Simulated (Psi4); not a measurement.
# CAM-B3LYP/def2-TZVPP run of GeF2 (SMILES [F][Ge][F])

What is the energy change on altering one bond length of GeF2 at CAM-B3LYP/def2-TZVPP? 

Program for the calculation: Psi4 1.11.

## (1) The structure to begin with

The species is GeF2 (3 atoms), meant as a singlet with charge 0. As SMILES, `[F][Ge][F]`. The coordinates come from a PBE0-D4/def2-TZVP relaxation.

Bond lengths: F1–Ge2 1.745 Å, Ge2–F3 1.745 Å. Angles: F1–Ge2–F3 97.2°.

## (2) Energy and forces at CAM-B3LYP/def2-TZVPP

Input file f2ge.in:

```
memory 1600 MB

molecule system {
  F     -0.675900    -1.101800    -0.497500
  Ge     0.637500    -0.295200     0.320200
  F      0.027600     1.332100     0.164100
  symmetry c1
  no_reorient
  no_com
}

set basis def2-TZVPP
set puream true
set e_convergence 1e-09
set d_convergence 1e-08
set scf_type pk
set dft_radial_points 99
set dft_spherical_points 590

gradient('cam-b3lyp')
```

The run is started by

```console
$ psi4 -n 1 f2ge.in f2ge.out
```

f2ge.out:

```text
[...]
  Running in c1 symmetry.
[...]
  Nuclear repulsion =  191.062717603408316
[...]
  Multiplicity = 1
[...]
  Nalpha       = 25
  Nbeta        = 25
[...]
    Number of basis functions: 110
[...]
   @RKS iter   1: -2275.71955696643863   -2.68346e+00   2.62566e-02 DIIS/ADIIS
[...]
   @RKS iter  12: -2276.94391346051680   -3.63798e-12   1.22851e-09 DIIS
[...]
    Orbital Energies [Eh]
    ---------------------
    Doubly Occupied:
       1A   -398.868586     2A    -49.900800     3A    -44.425433
       4A    -44.423120     5A    -44.422213     6A    -24.734989
       7A    -24.734971     8A     -6.347361     9A     -4.524704
      10A     -4.518875    11A     -4.515337    12A     -1.357445
      13A     -1.353750    14A     -1.345013    15A     -1.341975
      16A     -1.337323    17A     -1.242286    18A     -1.212669
      19A     -0.630790    20A     -0.530870    21A     -0.507908
      22A     -0.505963    23A     -0.480169    24A     -0.467593
      25A     -0.380837
[...]
  @RKS Final Energy: -2276.94391346051680
   => Energetics <=
    Nuclear Repulsion Energy =            191.0627176034083163
    One-Electron Energy =               -3554.3317131468556909
    Two-Electron Energy =                1163.7946347961101310
    DFT Exchange-Correlation Energy =     -77.4695527131792261
    Empirical Dispersion Energy =           0.0000000000000000
    VV10 Nonlocal Energy =                  0.0000000000000000
    Total Energy =                      -2276.9439134605167965
[...]
 Multipole Moments:
 ------------------------------------------------------------------------------------
     Multipole            Electronic (a.u.)      Nuclear  (a.u.)        Total (a.u.)
 ------------------------------------------------------------------------------------
 L = 1.  Multiply by 2.5417464519 to convert [e a0] to [Debye]
 Dipole X            :        -26.6737601           27.5244279            0.8506678
 Dipole Y            :         13.5711896          -13.9342735           -0.3630839
 Dipole Z            :        -13.2618800           13.6925776            0.4306976
 Magnitude           :                                                    1.0202775
[...]
  -Total Gradient:
     Atom            X                  Y                   Z
    ------   -----------------  -----------------  -----------------
       1       -0.000067613040    -0.000241205536    -0.000064399762
       2       -0.000072281978     0.000010312314    -0.000038891015
       3        0.000062066007     0.000264218273     0.000063897388
[...]
```

Run time: 23 s. Hardware: 1 thread of Intel Xeon 6975P-C (Granite Rapids), shared host; peak memory 0.69 GiB.

## (3) The distorted shape: the energy at CAM-B3LYP/def2-TZVPP

Input file f2ge.xyz:

```xyz
3
F2Ge
F     -0.872912    -1.222792    -0.620157
Ge     0.637500    -0.295200     0.320200
F      0.027600     1.332100     0.164100
```

Input file calc.py:

```python
import psi4

psi4.set_memory(1600000000)
psi4.set_num_threads(1)
psi4.core.set_output_file('f2ge.out', False)

with open('f2ge.xyz') as f:
    atoms = ''.join(f.readlines()[2:])
mol = psi4.geometry('0 1\n' + atoms + 'symmetry c1\nno_reorient\nno_com')

options = {'basis': 'def2-TZVPP', 'puream': True, 'e_convergence': 1e-09, 'd_convergence': 1e-08, 'scf_type': 'pk', 'dft_radial_points': 99, 'dft_spherical_points': 590}
psi4.set_options(options)

E, wfn = psi4.energy("cam-b3lyp", molecule=mol, return_wfn=True)
psi4.oeprop(wfn, "WIBERG_LOWDIN_INDICES", "DIPOLE", "MAYER_INDICES")
print(f'total energy {E:.8f} hartree = {E * 27.211386:.5f} eV')
```

The run is started by

```console
$ python calc.py
```

f2ge.out:

```text
[...]
  Running in c1 symmetry.
[...]
  Nuclear repulsion =  178.498649610098312
[...]
  Multiplicity = 1
[...]
  Nalpha       = 25
  Nbeta        = 25
[...]
    Number of basis functions: 110
[...]
   @RKS iter   1: -2275.72090277248481   -2.93331e+00   2.60822e-02 ADIIS/DIIS
[...]
   @RKS iter  12: -2276.92291217081765   -4.09273e-12   3.16217e-09 DIIS
[...]
    Orbital Energies [Eh]
    ---------------------
    Doubly Occupied:
       1A   -398.895278     2A    -49.926561     3A    -44.451030
       4A    -44.449322     5A    -44.448090     6A    -24.753573
       7A    -24.689860     8A     -6.370615     9A     -4.547442
      10A     -4.541846    11A     -4.538762    12A     -1.376767
      13A     -1.367269    14A     -1.367134    15A     -1.364693
      16A     -1.360045    17A     -1.244721    18A     -1.165929
      19A     -0.629204    20A     -0.514034    21A     -0.510039
      22A     -0.493831    23A     -0.432200    24A     -0.428678
      25A     -0.392497
[...]
  @RKS Final Energy: -2276.92291217081765
   => Energetics <=
    Nuclear Repulsion Energy =            178.4986496100983118
    One-Electron Energy =               -3528.9001441162454284
    Two-Electron Energy =                1150.8943118246832000
    DFT Exchange-Correlation Energy =     -77.4157294893533816
    Empirical Dispersion Energy =           0.0000000000000000
    VV10 Nonlocal Energy =                  0.0000000000000000
    Total Energy =                      -2276.9229121708171988
[...]
 Multipole Moments:
 ------------------------------------------------------------------------------------
     Multipole            Electronic (a.u.)      Nuclear  (a.u.)        Total (a.u.)
 ------------------------------------------------------------------------------------
 L = 1.  Multiply by 2.5417464519 to convert [e a0] to [Debye]
 Dipole X            :        -22.8481805           24.1737394            1.3255590
 Dipole Y            :         15.9441545          -15.9920492           -0.0478947
 Dipole Z            :        -10.8774974           11.6064843            0.7289869
 Magnitude           :                                                    1.5135463
[...]
```

On the terminal:

```text
total energy -2276.92291217 hartree = -61958.22826 eV
```

Run time: 11 s. Hardware: 1 thread of Intel Xeon 6975P-C (Granite Rapids), shared host; peak memory 0.68 GiB.

## (4) Summary of results

Level: CAM-B3LYP/def2-TZVPP.

| quantity | value |
| --- | --- |
| first shape: total energy | -2276.94391 Eh |
| first shape: dipole moment | 2.59 D |
| first shape: HOMO energy | -10.36 eV |
| first shape: LUMO energy | -1.56 eV |
| first shape: HOMO–LUMO gap | 8.80 eV |
| first shape: largest force on an atom | 0.014 eV/Å |
| distorted shape: total energy | -2276.92291 Eh |
| distorted shape: dipole moment | 3.85 D |
| distorted shape: HOMO energy | -10.68 eV |
| distorted shape: LUMO energy | -2.11 eV |
| distorted shape: HOMO–LUMO gap | 8.57 eV |
| energy change with the F1–Ge2 bond stretched from 1.745 to 2.007 Å | 0.571 eV |

In words: With the F1–Ge2 bond stretched from 1.745 to 2.007 Å the energy rises by 0.57 eV (13.2 kcal/mol).
